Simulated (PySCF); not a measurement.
# C₃H₇BF₂: NMR shifts at several levels of theory

How much do the NMR shifts of C₃H₇BF₂ (`C[C@@H](BF)CF`) depend on the level of theory, and what does each level cost?

Programs: PySCF 2.14.0, with density-fitted response routines of our own. Each step states its level of theory. These are calculated values for one molecule in the gas phase, unless marked as measured. Atoms count from 0, in the outputs and in this text.

## Step 1: The molecule as given

13 atoms, charge 0, multiplicity 1; geometry from: GFN2-xTB. The atoms were then displaced at random by about 0.01 Å, so the start is not that level's minimum.

Bonds of the start (Å): C0–C1 1.51, C1–B2 1.58, B2–F3 1.35, C1–C4 1.53, C4–F5 1.36, C0–H6 1.10, C0–H7 1.10, C0–H8 1.10, C1–H9 1.08, B2–H10 1.19, C4–H11 1.11, C4–H12 1.12.

## Step 2: Relaxing the molecule at PBE0-D3(BJ)/def2-SVP

What the job is given:

```
{"job": {"xc": "PBE0", "basis": "def2-SVP", "d3": "d3bj", "grid": 1, "shake": 0.01, "kind": "geom"}, "charge": 0, "multiplicity": 1}
C     -0.404830     1.313300     0.170220
C      0.080860    -0.004920    -0.396170
B      1.567760    -0.253870     0.068680
F      2.577980     0.399770    -0.547800
C     -0.876080    -1.120510     0.011290
F     -0.441840    -2.323450    -0.458890
H      0.225420     2.151200    -0.159720
H     -1.422540     1.539500    -0.185470
H     -0.432600     1.323430     1.272940
H      0.057390     0.068080    -1.477520
H      1.902560    -0.948570     0.975130
H     -0.923280    -1.209180     1.117650
H     -1.904980    -0.951670    -0.400650
```

On the command line:

```sh
$ OMP_NUM_THREADS=1 python probes_run.py task.json out
```

One launch serves the whole session: the jobs run in the order shown.

The program printed:

```text
step   0  E = -342.49038537  max force = 0.017667
step   1  E = -342.49233956  max force = 0.006464
step   2  E = -342.49276437  max force = 0.003192
step   3  E = -342.49286610  max force = 0.002177
step   4  E = -342.49290241  max force = 0.003041
step   5  E = -342.49295600  max force = 0.000729
step   6  E = -342.49297355  max force = 0.000441
step   7  E = -342.49300217  max force = 0.001397
step   8  E = -342.49301358  max force = 0.001558
step   9  E = -342.49302076  max force = 0.000875
step  10  E = -342.49301680  max force = 0.000335
step  11  E = -342.49301747  max force = 0.000221
step  12  E = -342.49302030  max force = 0.000244
optimisation converged
```

Run time: 53 s. Hardware: 1 thread of Intel Xeon 6975P-C, shared host; peak memory 0.51 GiB.

Relaxation path:

| step | energy from step 0 (eV) | largest force component (eV/Å) |
| --- | --- | --- |
| 0 | 0.0000 | 0.9085 |
| 1 | -0.0532 | 0.3324 |
| 2 | -0.0647 | 0.1641 |
| 3 | -0.0675 | 0.1119 |
| 4 | -0.0685 | 0.1564 |
| 5 | -0.0700 | 0.0375 |
| 6 | -0.0704 | 0.0227 |
| 7 | -0.0712 | 0.0718 |
| 8 | -0.0715 | 0.0801 |
| 9 | -0.0717 | 0.0450 |
| 10 | -0.0716 | 0.0172 |
| 11 | -0.0716 | 0.0114 |
| 12 | -0.0717 | 0.0125 |

Distances of close pairs at the start and the end, largest changes first:

| bond | before (Å) | after (Å) | change (Å) |
| --- | --- | --- | --- |
| B2–F3 | 1.352 | 1.324 | -0.028 |
| B2–H10 | 1.190 | 1.213 | +0.023 |
| C1–H9 | 1.084 | 1.104 | +0.020 |
| C0–C1 | 1.515 | 1.534 | +0.019 |
| C4–H12 | 1.121 | 1.104 | -0.017 |
| C4–F5 | 1.363 | 1.378 | +0.015 |
| C1–C4 | 1.525 | 1.515 | -0.011 |
| C4–H11 | 1.111 | 1.105 | -0.006 |

The next job starts from the end point, and lists it.

| at the end point | value |
| --- | --- |
| point group (found at 0.08 Å tolerance) | C1 |
| rotational constants (GHz, main isotopes) | 4.081, 2.633, 1.732 |
| dipole moment (D) | 2.40 |

## Step 3: Nuclear shieldings: PBE0/6-31G*

What the job is given:

```
{"job": {"kind": "nmr", "xc": "PBE0", "basis": "6-31G*", "pop": true}, "charge": 0, "multiplicity": 1}
C     -0.317163     1.370445     0.181014
C     -0.010228    -0.004876    -0.424697
B      1.508610    -0.339173    -0.190237
F      2.397499    -0.118826    -1.145816
C     -0.878638    -1.077254     0.199509
F     -0.482645    -2.317347    -0.251188
H      0.241203     2.169675    -0.327938
H     -1.389087     1.613378     0.095482
H     -0.055857     1.410288     1.251403
H     -0.209557     0.025724    -1.510115
H      1.932845    -0.744091     0.872079
H     -0.785932    -1.063626     1.300496
H     -1.944069    -0.939890    -0.057093
```

Method: GIAO PBE0/6-31G* NMR shielding, non-relativistic, gas phase.

The program printed:

```text
coarse grid: 10856 points
cycle   1  E = -342.6742645715  dE =  4.468e-01  |g| = 6.530e-01  |ddm| = 3.046e+00
cycle   2  E = -342.6170487031  dE =  5.722e-02  |g| = 9.047e-01  |ddm| = 1.189e+00
cycle   3  E = -342.7499058958  dE = -1.329e-01  |g| = 7.791e-02  |ddm| = 7.078e-01
cycle   4  E = -342.7510875040  dE = -1.182e-03  |g| = 2.900e-02  |ddm| = 8.969e-02
cycle   5  E = -342.7512764317  dE = -1.889e-04  |g| = 4.272e-03  |ddm| = 2.788e-02
cycle   6  E = -342.7512797316  dE = -3.300e-06  |g| = 1.925e-03  |ddm| = 4.602e-03
final grid: 105648 points
cycle   7  E = -342.7309364346  dE = -3.030e-05  |g| = 6.540e-03  |ddm| = 1.821e-02
cycle   8  E = -342.7309305613  dE =  5.873e-06  |g| = 8.601e-03  |ddm| = 1.347e-02
cycle   9  E = -342.7309470836  dE = -1.652e-05  |g| = 8.311e-04  |ddm| = 7.360e-03
cycle  10  E = -342.7309472049  dE = -1.213e-07  |g| = 1.795e-04  |ddm| = 8.311e-04
cycle  11  E = -342.7309472102  dE = -5.232e-09  |g| = 4.973e-05  |ddm| = 1.465e-04
cycle  12  E = -342.7309472107  dE = -5.300e-10  |g| = 1.696e-05  |ddm| = 5.227e-05
converged SCF energy = -342.7309472107

GIAO shielding tensors (ppm)
atom      isotropic    diamagn.    paramagn.     s11        s22        s33       span
  0 C      186.619     247.773     -61.154    177.791    186.170    195.895     18.104
  1 C      167.319     245.730     -78.411    156.759    168.392    176.806     20.047
  2 B       59.531     194.031    -134.500      6.237     78.030     94.326     88.089
  3 F      192.396     463.624    -271.228      5.845     89.941    481.403    475.557
  4 C      112.453     243.445    -130.992     76.095     95.133    166.129     90.034
  5 F      414.391     470.092     -55.700    373.740    402.957    466.477     92.736
  6 H       31.229      29.401       1.828     26.590     29.295     37.802     11.211
  7 H       31.201      29.493       1.709     27.133     29.076     37.395     10.262
  8 H       31.305      29.955       1.350     27.359     29.470     37.087      9.729
  9 H       30.346      30.409      -0.062     27.606     29.093     34.340      6.734
 10 H       26.160      29.379      -3.219     23.624     25.593     29.264      5.640
 11 H       27.364      29.363      -1.999     23.500     28.735     29.857      6.357
 12 H       27.541      28.715      -1.174     23.702     28.595     30.325      6.623
```

Run time: 5.9 s. Hardware: 1 thread of Intel Xeon 6975P-C, shared host; peak memory 0.57 GiB.

Shifts follow as δ = σ(reference) − σ, with reference shieldings (ppm) from runs at the same level and on the same kind of geometry: 1H TMS 31.96, 13C TMS 194.1, 19F CFCl3 198.9, 11B BF3·OEt2 112.3. The references are single molecules in the gas phase, so shifts against H2O, NH3, PH3, H3PO4 or CFCl3 are not on the usual liquid scales and can be off by tens of ppm. Atoms listed in one row are averaged.

| atoms | environment | σ (ppm) | δ (ppm) |
| --- | --- | --- | --- |
| C4 | sp3 CH2 bonded to F | 112.5 | 81.7 |
| C1 | sp3 CH bonded to B | 167.3 | 26.8 |
| C0 | methyl carbon | 186.6 | 7.5 |
| H10 | hydrogen on a boron bonded to C, F | 26.16 | 5.80 |
| H11 | hydrogen on an sp3 CH2 bonded to F | 27.36 | 4.60 |
| H12 | hydrogen on an sp3 CH2 bonded to F | 27.54 | 4.42 |
| H9 | hydrogen on an sp3 CH bonded to B | 30.35 | 1.62 |
| H6, H7, H8 | hydrogen on a methyl carbon | 31.25 | 0.72 |
| B2 | boron bonded to C, F, H | 59.5 | 52.7 |
| F3 | fluorine bonded to B | 192.4 | 6.5 |
| F5 | fluorine on an sp3 carbon | 414.4 | -215.5 |

Charges from the same density, by scheme (e):

| atoms | Mulliken | IAO | Hirshfeld | ESP fit |
| --- | --- | --- | --- | --- |
| C0 | -0.57 | -0.40 | -0.09 | -0.50 |
| C1 | -0.35 | -0.30 | -0.10 | 0.11 |
| B2 | 0.46 | 0.45 | 0.22 | 0.42 |
| F3 | -0.24 | -0.29 | -0.12 | -0.23 |
| C4 | 0.05 | 0.06 | 0.04 | -0.04 |
| F5 | -0.35 | -0.32 | -0.12 | -0.21 |

Mayer bond orders: C0–C1 0.97, C1–B2 0.93, B2–F3 1.21, C1–C4 0.99, C4–F5 0.87.

## Step 4: Nuclear shieldings: PBE0/6-311+G(2d,p)

Same as in step 3 but for these lines:

```diff
@@ -1,2 +1,2 @@
-{"job": {"kind": "nmr", "xc": "PBE0", "basis": "6-31G*", "pop": true}, "charge": 0, "multiplicity": 1}
+{"job": {"kind": "nmr", "xc": "PBE0", "basis": "6-311+G(2d,p)", "pop": true}, "charge": 0, "multiplicity": 1}
 C     -0.317163     1.370445     0.181014
```

Method: GIAO PBE0/6-311+G(2d,p) NMR shielding, non-relativistic, gas phase.

The program printed:

```text
coarse grid: 10856 points
cycle   1  E = -342.7761098411  dE =  4.512e-01  |g| = 6.360e-01  |ddm| = 2.836e+00
cycle   2  E = -342.7110928141  dE =  6.502e-02  |g| = 9.409e-01  |ddm| = 9.980e-01
cycle   3  E = -342.8444709912  dE = -1.334e-01  |g| = 7.652e-02  |ddm| = 5.764e-01
cycle   4  E = -342.8453907573  dE = -9.198e-04  |g| = 3.730e-02  |ddm| = 8.955e-02
cycle   5  E = -342.8457036876  dE = -3.129e-04  |g| = 4.510e-03  |ddm| = 3.254e-02
cycle   6  E = -342.8457073053  dE = -3.618e-06  |g| = 1.546e-03  |ddm| = 4.656e-03
final grid: 105648 points
cycle   7  E = -342.8505703869  dE = -6.802e-05  |g| = 5.985e-03  |ddm| = 4.421e-02
cycle   8  E = -342.8505678037  dE =  2.583e-06  |g| = 6.799e-03  |ddm| = 1.094e-02
cycle   9  E = -342.8505790396  dE = -1.124e-05  |g| = 8.388e-04  |ddm| = 5.802e-03
cycle  10  E = -342.8505791405  dE = -1.009e-07  |g| = 3.529e-04  |ddm| = 8.144e-04
cycle  11  E = -342.8505791577  dE = -1.723e-08  |g| = 5.820e-05  |ddm| = 2.231e-04
cycle  12  E = -342.8505791583  dE = -6.526e-10  |g| = 1.824e-05  |ddm| = 6.805e-05
converged SCF energy = -342.8505791583

GIAO shielding tensors (ppm)
atom      isotropic    diamagn.    paramagn.     s11        s22        s33       span
  0 C      180.726     246.517     -65.791    170.726    180.495    190.956     20.230
  1 C      155.800     240.788     -84.988    144.255    157.880    165.265     21.010
  2 B       46.626     194.700    -148.075    -11.422     65.972     85.327     96.750
  3 F      186.622     463.292    -276.670      6.516     82.892    470.459    463.944
  4 C       99.960     244.358    -144.397     59.888     80.643    159.351     99.463
  5 F      406.127     462.359     -56.233    368.896    389.345    460.139     91.242
  6 H       30.747      29.909       0.838     26.097     28.558     37.586     11.489
  7 H       30.742      30.438       0.304     26.653     28.446     37.127     10.474
  8 H       30.915      30.709       0.206     26.978     28.870     36.898      9.920
  9 H       29.877      29.791       0.086     27.199     28.741     33.691      6.492
 10 H       25.862      28.640      -2.778     23.484     25.249     28.851      5.367
 11 H       27.022      30.049      -3.026     23.344     28.117     29.605      6.261
 12 H       27.136      30.235      -3.099     23.371     28.267     29.769      6.397
```

Run time: 18 s. Hardware: 1 thread of Intel Xeon 6975P-C, shared host; peak memory 0.93 GiB.

This run: δ C4 86.5, C1 30.6, C0 5.7, B2 55.8, H10 5.65, H11 4.49 ppm.

## Step 5: NMR shieldings: PBE0/def2-SVP

Same as in step 4 but for these lines:

```diff
@@ -1,2 +1,2 @@
-{"job": {"kind": "nmr", "xc": "PBE0", "basis": "6-311+G(2d,p)", "pop": true}, "charge": 0, "multiplicity": 1}
+{"job": {"kind": "nmr", "xc": "PBE0", "basis": "def2-SVP", "pop": true}, "charge": 0, "multiplicity": 1}
 C     -0.317163     1.370445     0.181014
```

With the program's defaults for keys left out, this is: GIAO PBE0/def2-SVP NMR shielding, non-relativistic, gas phase.

The program printed:

```text
coarse grid: 10856 points
cycle   1  E = -342.3684043496  dE =  4.092e-01  |g| = 6.209e-01  |ddm| = 3.463e+00
cycle   2  E = -342.3128664114  dE =  5.554e-02  |g| = 8.701e-01  |ddm| = 1.373e+00
cycle   3  E = -342.4372643566  dE = -1.244e-01  |g| = 7.275e-02  |ddm| = 8.156e-01
cycle   4  E = -342.4382014011  dE = -9.370e-04  |g| = 3.176e-02  |ddm| = 8.815e-02
cycle   5  E = -342.4384287486  dE = -2.273e-04  |g| = 4.068e-03  |ddm| = 3.079e-02
cycle   6  E = -342.4384313283  dE = -2.580e-06  |g| = 2.066e-03  |ddm| = 4.705e-03
final grid: 105648 points
cycle   7  E = -342.4854234709  dE = -3.654e-05  |g| = 5.474e-03  |ddm| = 2.131e-02
cycle   8  E = -342.4854201800  dE =  3.291e-06  |g| = 6.766e-03  |ddm| = 1.168e-02
cycle   9  E = -342.4854312681  dE = -1.109e-05  |g| = 7.492e-04  |ddm| = 6.397e-03
cycle  10  E = -342.4854313621  dE = -9.406e-08  |g| = 1.821e-04  |ddm| = 9.312e-04
cycle  11  E = -342.4854313673  dE = -5.136e-09  |g| = 4.793e-05  |ddm| = 1.555e-04
cycle  12  E = -342.4854313678  dE = -4.962e-10  |g| = 1.470e-05  |ddm| = 5.554e-05
converged SCF energy = -342.4854313678

GIAO shielding tensors (ppm)
atom      isotropic    diamagn.    paramagn.     s11        s22        s33       span
  0 C      186.757     245.467     -58.710    177.867    186.405    195.998     18.130
  1 C      166.998     249.271     -82.273    155.748    168.382    176.863     21.115
  2 B       56.150     197.714    -141.564     -0.800     75.253     93.996     94.796
  3 F      194.732     457.235    -262.504      9.966     89.145    485.084    475.118
  4 C      111.634     244.351    -132.717     73.595     93.417    167.890     94.295
  5 F      421.653     469.646     -47.993    383.466    408.101    473.391     89.926
  6 H       30.796      29.481       1.315     26.114     28.521     37.752     11.637
  7 H       30.725      29.736       0.989     26.538     28.433     37.205     10.667
  8 H       30.859      30.618       0.241     26.810     28.861     36.907     10.097
  9 H       30.032      31.751      -1.719     27.227     28.609     34.261      7.034
 10 H       25.960      30.411      -4.450     23.282     25.421     29.178      5.896
 11 H       27.032      30.726      -3.695     23.350     28.190     29.555      6.206
 12 H       27.176      29.546      -2.370     23.350     28.118     30.060      6.710
```

Wall time 7.3 s (1 thread of Intel Xeon 6975P-C, shared host); peak memory 0.64 GiB.

In short: δ C4 82.1, C1 26.7, C0 7.0, B2 54.5, H10 5.38, H11 4.31 ppm.

## Step 6: NMR shieldings: PBE0/def2-TZVP

Same as in step 5 but for these lines:

```diff
@@ -1,2 +1,2 @@
-{"job": {"kind": "nmr", "xc": "PBE0", "basis": "def2-SVP", "pop": true}, "charge": 0, "multiplicity": 1}
+{"job": {"kind": "nmr", "xc": "PBE0", "basis": "def2-TZVP", "pop": true}, "charge": 0, "multiplicity": 1}
 C     -0.317163     1.370445     0.181014
```

With the program's defaults for keys left out, this is: GIAO PBE0/def2-TZVP NMR shielding, non-relativistic, gas phase.

The program printed:

```text
coarse grid: 10856 points
cycle   1  E = -342.8133185627  dE =  4.463e-01  |g| = 6.444e-01  |ddm| = 2.491e+00
cycle   2  E = -342.7488492866  dE =  6.447e-02  |g| = 9.470e-01  |ddm| = 1.062e+00
cycle   3  E = -342.8829739635  dE = -1.341e-01  |g| = 7.667e-02  |ddm| = 6.485e-01
cycle   4  E = -342.8838874491  dE = -9.135e-04  |g| = 3.854e-02  |ddm| = 7.471e-02
cycle   5  E = -342.8842191005  dE = -3.317e-04  |g| = 4.506e-03  |ddm| = 2.782e-02
cycle   6  E = -342.8842227244  dE = -3.624e-06  |g| = 1.638e-03  |ddm| = 3.778e-03
final grid: 105648 points
cycle   7  E = -342.8819266759  dE = -1.090e-04  |g| = 6.241e-03  |ddm| = 6.295e-02
cycle   8  E = -342.8819238583  dE =  2.818e-06  |g| = 7.042e-03  |ddm| = 9.865e-03
cycle   9  E = -342.8819356844  dE = -1.183e-05  |g| = 8.547e-04  |ddm| = 4.988e-03
cycle  10  E = -342.8819357871  dE = -1.027e-07  |g| = 3.923e-04  |ddm| = 1.008e-03
cycle  11  E = -342.8819358084  dE = -2.136e-08  |g| = 6.346e-05  |ddm| = 3.139e-04
cycle  12  E = -342.8819358092  dE = -7.566e-10  |g| = 1.907e-05  |ddm| = 5.301e-05
converged SCF energy = -342.8819358092

GIAO shielding tensors (ppm)
atom      isotropic    diamagn.    paramagn.     s11        s22        s33       span
  0 C      180.181     245.244     -65.063    169.999    180.028    190.516     20.517
  1 C      155.654     243.790     -88.136    144.599    157.599    164.762     20.164
  2 B       46.505     195.896    -149.391    -12.106     66.315     85.307     97.412
  3 F      182.785     463.655    -280.870     -4.165     80.685    471.834    476.000
  4 C       98.048     240.969    -142.921     57.446     78.423    158.276    100.830
  5 F      406.134     466.004     -59.870    367.663    388.153    462.587     94.924
  6 H       30.724      29.354       1.370     26.100     28.564     37.507     11.406
  7 H       30.687      29.396       1.291     26.607     28.405     37.050     10.444
  8 H       30.843      30.030       0.814     26.882     28.836     36.813      9.931
  9 H       29.881      30.913      -1.032     27.244     28.791     33.609      6.365
 10 H       25.812      29.448      -3.636     23.468     25.177     28.792      5.324
 11 H       26.993      29.672      -2.679     23.343     28.070     29.567      6.224
 12 H       27.112      29.060      -1.948     23.383     28.249     29.705      6.321
```

Run time: 21 s. Hardware: 1 thread of Intel Xeon 6975P-C, shared host; peak memory 1 GiB.

This run: δ C4 88.6, C1 31.0, C0 6.5, B2 56.1, H10 5.67, H11 4.49 ppm.

## Step 7: Nuclear shieldings: PBE0/cc-pVDZ

Same as in step 6 but for these lines:

```diff
@@ -1,2 +1,2 @@
-{"job": {"kind": "nmr", "xc": "PBE0", "basis": "def2-TZVP", "pop": true}, "charge": 0, "multiplicity": 1}
+{"job": {"kind": "nmr", "xc": "PBE0", "basis": "cc-pVDZ", "pop": true}, "charge": 0, "multiplicity": 1}
 C     -0.317163     1.370445     0.181014
```

Method: GIAO PBE0/cc-pVDZ NMR shielding, non-relativistic, gas phase.

The program printed:

```text
coarse grid: 10856 points
cycle   1  E = -342.6761123836  dE =  4.842e-01  |g| = 6.299e-01  |ddm| = 6.340e+00
cycle   2  E = -342.6190783692  dE =  5.703e-02  |g| = 8.836e-01  |ddm| = 1.950e+00
cycle   3  E = -342.7465866375  dE = -1.275e-01  |g| = 7.658e-02  |ddm| = 1.074e+00
cycle   4  E = -342.7476524672  dE = -1.066e-03  |g| = 3.200e-02  |ddm| = 1.560e-01
cycle   5  E = -342.7478829833  dE = -2.305e-04  |g| = 4.103e-03  |ddm| = 5.055e-02
cycle   6  E = -342.7478857114  dE = -2.728e-06  |g| = 2.109e-03  |ddm| = 8.470e-03
final grid: 105648 points
cycle   7  E = -342.7549686254  dE = -3.605e-05  |g| = 6.130e-03  |ddm| = 4.928e-02
cycle   8  E = -342.7549640546  dE =  4.571e-06  |g| = 7.723e-03  |ddm| = 2.301e-02
cycle   9  E = -342.7549783540  dE = -1.430e-05  |g| = 8.611e-04  |ddm| = 1.224e-02
cycle  10  E = -342.7549784798  dE = -1.258e-07  |g| = 2.032e-04  |ddm| = 1.378e-03
cycle  11  E = -342.7549784861  dE = -6.330e-09  |g| = 5.362e-05  |ddm| = 3.054e-04
cycle  12  E = -342.7549784867  dE = -6.398e-10  |g| = 1.662e-05  |ddm| = 1.079e-04
converged SCF energy = -342.7549784867

GIAO shielding tensors (ppm)
atom      isotropic    diamagn.    paramagn.     s11        s22        s33       span
  0 C      188.705     245.956     -57.251    179.520    187.905    198.689     19.169
  1 C      166.160     246.007     -79.847    154.443    167.826    176.212     21.769
  2 B       58.647     200.084    -141.437      1.209     76.886     97.847     96.639
  3 F      189.007     458.169    -269.162      0.920     83.511    482.591    481.672
  4 C      113.582     244.877    -131.295     75.456     95.632    169.657     94.201
  5 F      413.078     470.140     -57.062    373.829    398.698    466.706     92.877
  6 H       30.652      29.382       1.269     26.141     28.418     37.396     11.254
  7 H       30.621      29.686       0.934     26.566     28.332     36.965     10.399
  8 H       30.754      30.623       0.131     26.821     28.761     36.678      9.857
  9 H       29.856      31.417      -1.561     27.205     28.557     33.807      6.603
 10 H       25.844      30.693      -4.849     23.158     25.286     29.087      5.929
 11 H       26.902      30.732      -3.829     23.217     27.986     29.504      6.287
 12 H       27.028      29.499      -2.472     23.193     28.025     29.865      6.672
```

Run time: 8.4 s. Hardware: 1 thread of Intel Xeon 6975P-C, shared host; peak memory 0.67 GiB.

This run: δ C4 83.2, C1 30.6, C0 8.0, B2 55.2, H10 5.45, H11 4.39 ppm.

## Step 8: Nuclear shieldings: PBE0/cc-pVTZ

Same as in step 7 but for these lines:

```diff
@@ -1,2 +1,2 @@
-{"job": {"kind": "nmr", "xc": "PBE0", "basis": "cc-pVDZ", "pop": true}, "charge": 0, "multiplicity": 1}
+{"job": {"kind": "nmr", "xc": "PBE0", "basis": "cc-pVTZ", "pop": true}, "charge": 0, "multiplicity": 1}
 C     -0.317163     1.370445     0.181014
```

Method: GIAO PBE0/cc-pVTZ NMR shielding, non-relativistic, gas phase.

The program printed:

```text
coarse grid: 10856 points
cycle   1  E = -342.8004052427  dE =  4.414e-01  |g| = 6.439e-01  |ddm| = 6.927e+00
cycle   2  E = -342.7393641046  dE =  6.104e-02  |g| = 9.410e-01  |ddm| = 1.926e+00
cycle   3  E = -342.8696243627  dE = -1.303e-01  |g| = 7.545e-02  |ddm| = 1.087e+00
cycle   4  E = -342.8705179081  dE = -8.935e-04  |g| = 3.820e-02  |ddm| = 1.636e-01
cycle   5  E = -342.8708357323  dE = -3.178e-04  |g| = 4.592e-03  |ddm| = 5.749e-02
cycle   6  E = -342.8708393201  dE = -3.588e-06  |g| = 1.778e-03  |ddm| = 7.698e-03
final grid: 105648 points
cycle   7  E = -342.8680660363  dE = -1.172e-04  |g| = 6.564e-03  |ddm| = 1.072e-01
cycle   8  E = -342.8680614100  dE =  4.626e-06  |g| = 8.003e-03  |ddm| = 2.367e-02
cycle   9  E = -342.8680759211  dE = -1.451e-05  |g| = 1.042e-03  |ddm| = 1.235e-02
cycle  10  E = -342.8680760653  dE = -1.442e-07  |g| = 3.799e-04  |ddm| = 1.674e-03
cycle  11  E = -342.8680760862  dE = -2.095e-08  |g| = 6.454e-05  |ddm| = 5.053e-04
cycle  12  E = -342.8680760871  dE = -8.355e-10  |g| = 2.121e-05  |ddm| = 1.190e-04
converged SCF energy = -342.8680760871

GIAO shielding tensors (ppm)
atom      isotropic    diamagn.    paramagn.     s11        s22        s33       span
  0 C      180.832     242.671     -61.839    170.823    180.498    191.176     20.353
  1 C      156.530     242.930     -86.400    145.515    158.353    165.722     20.207
  2 B       47.552     193.121    -145.570     -9.999     66.830     85.823     95.821
  3 F      184.185     465.652    -281.467     -3.952     85.174    471.333    475.285
  4 C       99.437     238.512    -139.075     59.604     80.190    158.518     98.914
  5 F      406.172     468.255     -62.084    367.628    387.752    463.135     95.506
  6 H       30.521      29.435       1.087     25.843     28.296     37.424     11.581
  7 H       30.492      29.365       1.127     26.340     28.155     36.980     10.641
  8 H       30.639      29.942       0.697     26.618     28.575     36.725     10.107
  9 H       29.710      30.557      -0.847     27.043     28.558     33.529      6.486
 10 H       25.797      29.391      -3.594     23.458     25.126     28.806      5.348
 11 H       26.805      29.696      -2.891     23.164     27.901     29.351      6.186
 12 H       26.927      29.042      -2.115     23.160     27.995     29.625      6.464
```

It took 27 s on 1 thread of Intel Xeon 6975P-C, shared host; peak memory 1.1 GiB.

This run: δ C4 87.9, C1 30.8, C0 6.5, B2 55.2, H10 5.49, H11 4.49 ppm.

[end of part 1 of 2]
